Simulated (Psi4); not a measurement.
# CH5FOSi (SMILES CO[SiH2]F): M06-2X/def2-SVP

What is the vertical ionisation energy of CH5FOSi at M06-2X/def2-SVP? 

The results are computed with Psi4 1.11.

7 further runs of the same task are left out: 7 that didn't finish. Runs told in other sessions of the task aren't counted.

## 1. The structure to begin with

The species is CH5FOSi (9 atoms), meant as a singlet with charge 0. SMILES: `CO[SiH2]F`. Geometry: relaxed at PBE0-D4/def2-TZVP. This is one conformer, not always the lowest.

Bond lengths: C1–O2 1.412 Å, O2–Si3 1.623 Å, Si3–F4 1.598 Å, C1–H5 1.094 Å, C1–H6 1.091 Å, C1–H7 1.096 Å, Si3–H8 1.474 Å, Si3–H9 1.483 Å. Some angles: C1–O2–Si3 125.2°, O2–Si3–F4 111.1°, O2–C1–H5 110.6°, O2–C1–H6 108.3°, O2–C1–H7 111.7°, O2–Si3–H8 106.8°, O2–Si3–H9 110.6°, F4–Si3–H8 108.2°, F4–Si3–H9 105.9°, H5–C1–H6 108.8°.

## 2. Energy and gradient at M06-2X/def2-SVP

Input file job.dat:

```
memory 2.2 GB

molecule molecule1 {
  0 1
  C
  O 1 R2
  Si 2 R3 1 A3
  F 3 R4 2 A4 1 D4
  H 1 R5 2 A5 3 D5
  H 1 R6 5 A6 2 D6
  H 1 R7 6 A7 5 D7
  H 3 R8 4 A8 2 D8
  H 3 R9 8 A9 2 D9

  R2 = 1.411971
  R3 = 1.622544
  A3 = 125.16231
  R4 = 1.59753
  A4 = 111.11274
  D4 = -70.13521
  R5 = 1.093506
  A5 = 110.64255
  D5 = 82.54198
  R6 = 1.090769
  A6 = 108.82825
  D6 = -118.84614
  R7 = 1.096019
  A7 = 108.59726
  D7 = 118.27041
  R8 = 1.47444
  A8 = 108.18408
  D8 = 116.98007
  R9 = 1.483344
  A9 = 114.16085
  D9 = 122.64748
  units angstrom
  symmetry c1
}

set {
  basis                def2-SVP
  puream               true
  e_convergence        1e-09
  d_convergence        1e-08
  scf_type             pk
  dft_radial_points    99
  dft_spherical_points 590
}

e, wfn = gradient("m06-2x", return_wfn=True)
oeprop(wfn, "MAYER_INDICES", "DIPOLE", "QUADRUPOLE", title="M06-2X")
```

Run with:

```sh
$ psi4 -i job.dat -o job.out -n 1
```

job.out:

```text
[...]
  Running in c1 symmetry.
[...]
  Nuclear repulsion =  182.271963020441149
[...]
  Multiplicity = 1
[...]
  Nalpha       = 21
  Nbeta        = 21
[...]
    Number of basis functions: 85
[...]
   @RKS iter   1:  -505.27282985520935   -5.09177e-01   6.28148e-03 ADIIS/DIIS
[...]
   @RKS iter  11:  -505.39227855961389   -2.61480e-12   3.31477e-09 DIIS
[...]
  @RKS Final Energy:  -505.39227855961389
   => Energetics <=
    Nuclear Repulsion Energy =            182.2719630204411487
    One-Electron Energy =               -1060.6372647423252147
    Two-Electron Energy =                 395.5600404704172774
    DFT Exchange-Correlation Energy =     -22.5870173081470789
    Empirical Dispersion Energy =           0.0000000000000000
    VV10 Nonlocal Energy =                  0.0000000000000000
    Total Energy =                       -505.3922785596138851
[...]
  -Total Gradient:
     Atom            X                  Y                   Z
    ------   -----------------  -----------------  -----------------
       1        0.000314324188    -0.001150981496    -0.007168334765
       2        0.000211281683    -0.008766736135     0.010040379596
       3       -0.014402003571     0.002177406967    -0.010826794669
       4        0.014412990742     0.007137025997     0.001589647547
       5        0.004094071116     0.000538647879     0.001996690777
       6       -0.001442077484    -0.003795518452     0.002172697115
       7       -0.002809114800     0.003400923466     0.001743617972
       8       -0.000391269259     0.000881217912     0.000478827883
       9        0.000051268542    -0.000543270011    -0.000022384639
[...]
 Multipole Moments:
 ------------------------------------------------------------------------------------
     Multipole            Electronic (a.u.)      Nuclear  (a.u.)        Total (a.u.)
 ------------------------------------------------------------------------------------
 L = 1.  Multiply by 2.5417464519 to convert [e a0] to [Debye]
 Dipole X            :         -3.2378582            3.6635458            0.4256877
 Dipole Y            :         -2.6766332            2.7726126            0.0959794
 Dipole Z            :          3.7722106           -4.2751384           -0.5029278
 Magnitude           :                                                    0.6658516
 L = 2.  Multiply by 1.3450342976 to convert [e a0^2] to [Debye ang]
 Quadrupole XX       :        -85.8683902           61.9207071          -23.9476831
 Quadrupole XY       :        -47.1491341           46.1146391           -1.0344950
[...]
```

Wall time 50 s (1 thread of Intel Xeon Platinum 8259CL at 2.50GHz (Skylake/Cascade Lake), shared host); peak memory 1.2 GiB.

## 3. The doublet cation

Input file calc.in:

```
memory 2200 MB

molecule {
  1 2
  C     -0.52950126     2.17450785    -1.30088746
  O     -1.40520035    -0.12132042    -0.26078221
  Si     0.31917474    -2.13104415     1.28482479
  F      2.27145080    -3.52471717    -0.54820955
  H      0.35829207     1.85004188    -3.13845715
  H     -2.14653990     3.42720730    -1.55524460
  H      0.83790456     3.10576489    -0.05480206
  H     -1.41389309    -4.04722644     2.32795361
  H      1.87536421    -0.82051908     3.21310133
  units bohr
  symmetry c1
  no_reorient
  no_com
}

set {
  basis                def2-SVP
  reference            uks
  puream               true
  e_convergence        1e-09
  d_convergence        1e-08
  scf_type             pk
  dft_radial_points    99
  dft_spherical_points 590
  maxiter              100
}

e, wfn = gradient('m06-2x', return_wfn=True)
oeprop(wfn, 'WIBERG_LOWDIN_INDICES', 'DIPOLE', 'QUADRUPOLE', title='M06-2X')
```

Run with:

```sh
$ psi4 -i calc.in -o calc.out -n 1
```

calc.out:

```text
[...]
  Running in c1 symmetry.
[...]
  Nuclear repulsion =  182.271974624346029
[...]
  Multiplicity = 2
[...]
  Nalpha       = 21
  Nbeta        = 20
[...]
    Number of basis functions: 85
[...]
   @UKS iter   1:  -504.83575873201875   -7.21054e-02   5.89074e-03 DIIS/ADIIS
[...]
   @UKS iter  22:  -504.97442818940647   -7.04858e-12   4.79224e-09 DIIS
[...]
   @S^2 Observed:                7.576325083E-01
[...]
  @UKS Final Energy:  -504.97442818940647
   => Energetics <=
    Nuclear Repulsion Energy =            182.2719746243460293
    One-Electron Energy =               -1049.8396188498345509
    Two-Electron Energy =                 384.9939614470290508
    DFT Exchange-Correlation Energy =     -22.4007454109470210
    Empirical Dispersion Energy =           0.0000000000000000
    VV10 Nonlocal Energy =                  0.0000000000000000
    Total Energy =                       -504.9744281894064670
  UHF NO Occupations:
  HONO-2 :   19  A 1.9995151
  HONO-1 :   20  A 1.9973274
[...]
  -Total Gradient:
     Atom            X                  Y                   Z
    ------   -----------------  -----------------  -----------------
       1        0.035718601772     0.001538032994     0.001876616960
       2        0.008523605210    -0.071530336027     0.020866459274
       3       -0.031802538707     0.087298503275    -0.030805619805
       4        0.001783792309    -0.010763687138     0.003511570867
       5       -0.011562942669     0.005709360134     0.011045504528
       6        0.004470296549     0.000589013621     0.001833359793
       7       -0.012461014491     0.003941240765    -0.005638381382
       8        0.000975231769    -0.003134343807     0.000570618696
       9        0.004443156970    -0.013638814768    -0.003189957838
[...]
 Multipole Moments:
 ------------------------------------------------------------------------------------
     Multipole            Electronic (a.u.)      Nuclear  (a.u.)        Total (a.u.)
 ------------------------------------------------------------------------------------
 L = 1.  Multiply by 2.5417464519 to convert [e a0] to [Debye]
 Dipole X            :        -10.1792439           10.0040211           -0.1752229
 Dipole Y            :         46.5255072          -45.9653203            0.5601868
 Dipole Z            :         -3.6130804            3.9546298            0.3415494
 Magnitude           :                                                    0.6790938
 L = 2.  Multiply by 1.3450342976 to convert [e a0^2] to [Debye ang]
 Quadrupole XX       :        -97.2614676           76.2947229          -20.9667446
 Quadrupole XY       :         87.7118610          -87.0309170            0.6809440
[...]
```

It took 2.1 min on 1 thread of Intel Xeon Platinum 8259CL at 2.50GHz (Skylake/Cascade Lake), shared host; peak memory 1.2 GiB.

## 4. Summary of results

At M06-2X/def2-SVP:

```
                                          quantity          value
                     singlet CH5FOSi: total energy  -505.39228 Eh
                    singlet CH5FOSi: dipole moment         1.69 D
                      singlet CH5FOSi: HOMO energy      -10.19 eV
                      singlet CH5FOSi: LUMO energy        2.30 eV
                    singlet CH5FOSi: HOMO–LUMO gap       12.49 eV
         singlet CH5FOSi: largest force on an atom     0.933 eV/Å
                      doublet cation: total energy  -504.97443 Eh
doublet cation: HOMO energy (highest over α and β)      -16.58 eV
 doublet cation: LUMO energy (lowest over α and β)      -12.65 eV
                              doublet cation: ⟨S²⟩          0.758
          doublet cation: largest force on an atom     5.033 eV/Å
vertical ionisation energy (to the doublet cation)      11.370 eV
```

What this shows: The vertical ionisation energy comes to 11.37 eV (262 kcal/mol). The largest force (singlet CH5FOSi) is 0.93 eV/Å: the shape isn't a stationary point for this species at this level. The negative HOMO energy of the first species, 10.19 eV, lies 1.18 eV below that difference. With no_com the log's rotational constants are taken about the origin, not the centre of mass, so they aren't the molecule's.
